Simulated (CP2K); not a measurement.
# AM1 run of C4H7B (SMILES C#CBCC)

What is the energy difference between two shapes of C4H7B at AM1? 

The calculation is run with CP2K 2026.2.

3 further runs of the same task are left out: 3 set aside as unsound or not needed.

## 1. Starting point

C4H7B has 12 atoms, charge 0, and is taken as a singlet. As SMILES, `C#CBCC`. The shape is that of a GFN2-xTB optimisation. This is one conformer, not always the lowest.

Bond lengths: C1–C2 1.206 Å, C2–B3 1.503 Å, B3–C4 1.578 Å, C4–C5 1.529 Å, C1–H6 1.052 Å, B3–H7 1.172 Å, C4–H8 1.096 Å, C4–H9 1.095 Å, C5–H10 1.088 Å, C5–H11 1.089 Å, C5–H12 1.088 Å. Some angles: C1–C2–B3 179.5°, C2–B3–C4 118.7°, B3–C4–C5 116.2°, C2–C1–H6 179.9°, C2–B3–H7 119.3°, C4–B3–H7 122.0°, B3–C4–H8 108.1°, B3–C4–H9 109.6°, C5–C4–H8 108.8°, C5–C4–H9 109.0°.

## 2. Energy and gradient at AM1

The input, mol.inp:

```
&GLOBAL
 PROJECT_NAME mol
 RUN_TYPE ENERGY_FORCE
 PRINT_LEVEL MEDIUM
&END GLOBAL

&FORCE_EVAL
 METHOD Quickstep
 &DFT
  &QS
   METHOD AM1
   EPS_DEFAULT 1.0E-10
   &SE
    &COULOMB
     CUTOFF [angstrom] 50
     RC_RANGE [angstrom] 0
    &END COULOMB
    &EXCHANGE
     CUTOFF [angstrom] 50
     RC_RANGE [angstrom] 0
    &END EXCHANGE
   &END SE
  &END QS
  &POISSON
   PERIODIC NONE
   POISSON_SOLVER ANALYTIC
  &END POISSON
  &SCF
   SCF_GUESS ATOMIC
   EPS_SCF 1.0E-06
   MAX_SCF 150
   &DIAGONALIZATION
    ALGORITHM STANDARD
   &END DIAGONALIZATION
   &MIXING
    METHOD DIRECT_P_MIXING
    ALPHA 0.4
   &END MIXING
  &END SCF
  &PRINT
   &MOMENTS
    PERIODIC F
    REFERENCE COM
    MAX_MOMENT 1
   &END MOMENTS
   &MO ON
    ENERGIES T
    OCCUPATION_NUMBERS T
    NDIGITS 6
    &EACH
     QS_SCF 0
    &END EACH
    ADD_LAST NUMERIC
   &END MO
   &HIRSHFELD OFF
   &END HIRSHFELD
  &END PRINT
 &END DFT
 &SUBSYS
  &CELL
   ABC 14.9 10 10.9
   PERIODIC NONE
  &END CELL
  &COORD
   C     -3.174310    -0.067240    -0.248870
   C     -2.033790     0.053430     0.125600
   B     -0.613390     0.190690     0.598180
   C      0.555030    -0.070610    -0.430110
   C      1.974350    -0.024430     0.136580
   H     -4.168980    -0.170480    -0.575990
   H     -0.406020     0.494000     1.711480
   H      0.472260     0.668790    -1.234950
   H      0.400260    -1.034860    -0.925260
   H      2.176200     0.944900     0.587150
   H      2.713220    -0.197070    -0.644950
   H      2.105180    -0.787130     0.901150
  &END COORD
  &TOPOLOGY
   &CENTER_COORDINATES
   &END CENTER_COORDINATES
  &END TOPOLOGY
 &END SUBSYS
 &PRINT
  &FORCES ON
  &END FORCES
 &END PRINT
&END FORCE_EVAL
```

The run is started by

```console
$ OMP_NUM_THREADS=1 cp2k.psmp mol.inp > mol.out
```

Standard output:

```text
CP2K| version string:                                       CP2K version 2026.2
[...]
 GLOBAL| Method name                                                        CP2K
[...]
 GLOBAL| Run type                                                   ENERGY_FORCE
[...]
                             - Atoms:                                         12
[...]
                             - Spherical basis functions:                     27
[...]
 Number of electrons:                                                         26
[...]
     1 P_Mix/Diag. 0.40E+00    0.0     0.94778703       -16.5483427574 -1.65E+01
[...]
    16 DIIS/Diag.  0.13E-06    0.0     0.00000009       -24.8394653877 -2.84E-12
  *** SCF run converged in    16 steps ***
  Core-core repulsion energy [eV]:                           1632.56744002813866
  Core Hamiltonian energy [eV]:                             -1020.00520870933371
  Two-electron integral energy [eV]:                        -2576.95691755202688
  Electronic energy [eV]:                                   -2308.48366748534727
  Total energy [eV]:                                         -675.91622745720838
  Atomic reference energy [eV]:                               678.09739788491731
  Heat of formation [kcal/mol]:                                50.29898896288660
[...]
 SE_DIPOLE| Moment [Debye]          0.06914553       0.08586378       0.41715398
 SE_DIPOLE| Derivative [a.u.]       0.00000000       0.00000000       0.00000000
 ENERGY| Total FORCE_EVAL ( QS ) energy [hartree]            -24.839465387731671
 FORCES| Atomic forces [hartree/bohr]
 FORCES|   Atom     x               y               z               |f|
 FORCES|      1  1.72612028E-02  2.10775166E-03  5.74841557E-03   1.83149125E-02
 FORCES|      2 -7.24108268E-03 -1.89736485E-03 -4.71832064E-03   8.84849261E-03
 FORCES|      3  2.30546239E-02 -8.10936877E-03 -3.09260649E-02   3.94169892E-02
 FORCES|      4  1.86639170E-03  5.67985778E-03  2.66514778E-02   2.73138330E-02
 FORCES|      5 -3.30556567E-02 -3.76462469E-05 -6.14137526E-03   3.36213377E-02
 FORCES|      6 -6.56329321E-03 -6.04746212E-04 -1.89816992E-03   6.85897841E-03
 FORCES|      7  1.53808818E-03  3.20247529E-03  1.19202704E-02   1.24384248E-02
 FORCES|      8 -5.30002409E-03  1.49498378E-02 -6.70253706E-03   1.72195212E-02
 FORCES|      9 -6.51861199E-03 -1.59557149E-02 -7.81368785E-04   1.72536280E-02
 FORCES|     10  2.57385472E-03  1.92971906E-02  8.35220003E-03   2.11840870E-02
 FORCES|     11  1.11062213E-02 -3.36138268E-03 -1.61703629E-02   1.99029566E-02
 FORCES|     12  1.27828611E-03 -1.52708895E-02  1.46658356E-02   2.12113370E-02
 FORCES| Sum     1.76941795E-16  1.59594560E-16 -2.91433544E-16
[...]
```

Run time: 0.45 s. Hardware: 1 thread of Arm Neoverse N1, shared host; peak memory 0.14 GiB.

## 3. The distorted shape, same level

The input, job.inp:

```
&force_eval
 method Quickstep
 &dft
  charge 0
  multiplicity 1
  &qs
   method AM1
   eps_default 1.0E-10
   &se
    &coulomb
     cutoff [angstrom] 50
     rc_range [angstrom] 0
    &end coulomb
    &exchange
     cutoff [angstrom] 50
     rc_range [angstrom] 0
    &end exchange
   &end se
  &end qs
  &poisson
   periodic NONE
   poisson_solver ANALYTIC
  &end poisson
  &scf
   scf_guess ATOMIC
   eps_scf 1.0E-06
   max_scf 150
   &diagonalization
    algorithm STANDARD
   &end diagonalization
   &mixing
    method DIRECT_P_MIXING
    alpha 0.4
   &end mixing
  &end scf
  &print
   &moments
    periodic F
    reference COM
    max_moment 1
   &end moments
   &mo ON
    energies T
    occupation_numbers T
    ndigits 6
    &each
     qs_scf 0
    &end each
    add_last NUMERIC
   &end mo
   &hirshfeld OFF
   &end hirshfeld
  &end print
 &end dft
 &subsys
  &cell
   abc [angstrom] 14.8 9.8 10.7
   periodic NONE
  &end cell
  &coord
   C     -3.199843    -0.001831    -0.224919
   C     -1.950153     0.016513     0.149839
   B     -0.615093     0.128382     0.649825
   C      0.547945    -0.149865    -0.267982
   C      1.929321     0.146064     0.048473
   H     -4.002297    -0.266345    -0.381104
   H     -0.394756     0.355951     1.615195
   H      0.551875     0.676448    -1.102358
   H      0.428649    -0.935413    -0.787424
   H      2.025585     0.912284     0.560535
   H      2.783420    -0.060744    -0.425654
   H      2.182649    -0.770258     1.003483
  &end coord
  &topology
   &center_coordinates
   &end center_coordinates
  &end topology
 &end subsys
 &print
  &forces ON
  &end forces
 &end print
&end force_eval

&global
 project_name job
 run_type ENERGY_FORCE
 print_level MEDIUM
&end global
```

The run is started by

```console
$ OMP_NUM_THREADS=1 cp2k.psmp -i job.inp -o job.out
```

Standard output:

```text
CP2K| version string:                                       CP2K version 2026.2
[...]
 GLOBAL| Method name                                                        CP2K
[...]
 GLOBAL| Run type                                                   ENERGY_FORCE
[...]
                             - Atoms:                                         12
[...]
                             - Spherical basis functions:                     27
[...]
 Number of electrons:                                                         26
[...]
     1 P_Mix/Diag. 0.40E+00    0.0     0.92845833       -16.2150520825 -1.62E+01
[...]
    17 DIIS/Diag.  0.10E-06    0.0     0.00000031       -24.6369336865 -2.30E-12
  *** SCF run converged in    17 steps ***
  Core-core repulsion energy [eV]:                           1672.85675283852856
  Core Hamiltonian energy [eV]:                             -1021.19202851951411
  Two-electron integral energy [eV]:                        -2644.13956782252899
  Electronic energy [eV]:                                   -2343.26181243077872
  Total energy [eV]:                                         -670.40505959224993
  Atomic reference energy [eV]:                               678.09739788491731
  Heat of formation [kcal/mol]:                               177.38954919174509
[...]
 SE_DIPOLE| Moment [Debye]          0.18358690       0.03647266       0.40324887
 SE_DIPOLE| Derivative [a.u.]       0.00000000       0.00000000       0.00000000
 ENERGY| Total FORCE_EVAL ( QS ) energy [hartree]            -24.636933686513878
 FORCES| Atomic forces [hartree/bohr]
 FORCES|   Atom     x               y               z               |f|
 FORCES|      1  3.84876062E-01  5.05641609E-02  9.96096734E-02   4.00759784E-01
 FORCES|      2 -2.29520899E-01  9.68737373E-04 -7.39919960E-02   2.41154716E-01
 FORCES|      3  2.88405472E-02 -2.17602820E-02 -8.49439848E-02   9.23080039E-02
 FORCES|      4  2.28929409E-02  1.34574278E-01 -3.17248229E-02   1.40145594E-01
 FORCES|      5 -2.19484140E-02 -1.89385995E-01  8.89741115E-02   2.10392919E-01
 FORCES|      6 -2.24524665E-01 -5.79205400E-02 -4.99790441E-02   2.37200377E-01
 FORCES|      7  2.26754463E-02  3.58811154E-02  1.43210802E-01   1.49368551E-01
 FORCES|      8 -2.88106002E-02 -1.67012277E-03  3.77602466E-03   2.91049541E-02
 FORCES|      9 -2.38088009E-02 -1.36648221E-01 -7.09446100E-02   1.55797089E-01
 FORCES|     10  1.70474219E-02  1.62487840E-01  9.37349034E-02   1.88359085E-01
 FORCES|     11  6.39071744E-02 -1.91261056E-02 -7.69157104E-02   1.01813365E-01
 FORCES|     12 -1.16262137E-02  4.20351339E-02 -4.08053466E-02   5.97260214E-02
 FORCES| Sum     2.22044605E-16  1.31838984E-16 -2.49800181E-16
[...]
```

Wall time 0.44 s (1 thread of Arm Neoverse N1, shared host); peak memory 0.14 GiB.

## 4. What came out

Level: AM1.

| quantity | value |
| --- | --- |
| first shape: total energy | -24.83947 Eh |
| first shape: dipole moment | 0.43 D |
| first shape: HOMO energy | -10.47 eV |
| first shape: heat of formation at this unrelaxed shape | 50.3 kcal/mol |
| first shape: largest force on an atom | 2.027 eV/Å |
| distorted shape: total energy | -24.63693 Eh |
| distorted shape: dipole moment | 0.44 D |
| distorted shape: HOMO energy | -10.01 eV |
| distorted shape: heat of formation at this unrelaxed shape | 177.4 kcal/mol |
| distorted shape: largest force on an atom | 20.608 eV/Å |
| energy change with the atoms displaced | 5.511 eV |

With the atoms displaced the energy rises by 5.51 eV (127 kcal/mol). The first shape isn't relaxed at this level, so the change isn't measured from a minimum. The largest force (first shape) is 2.03 eV/Å: the shape isn't a stationary point for this species at this level.
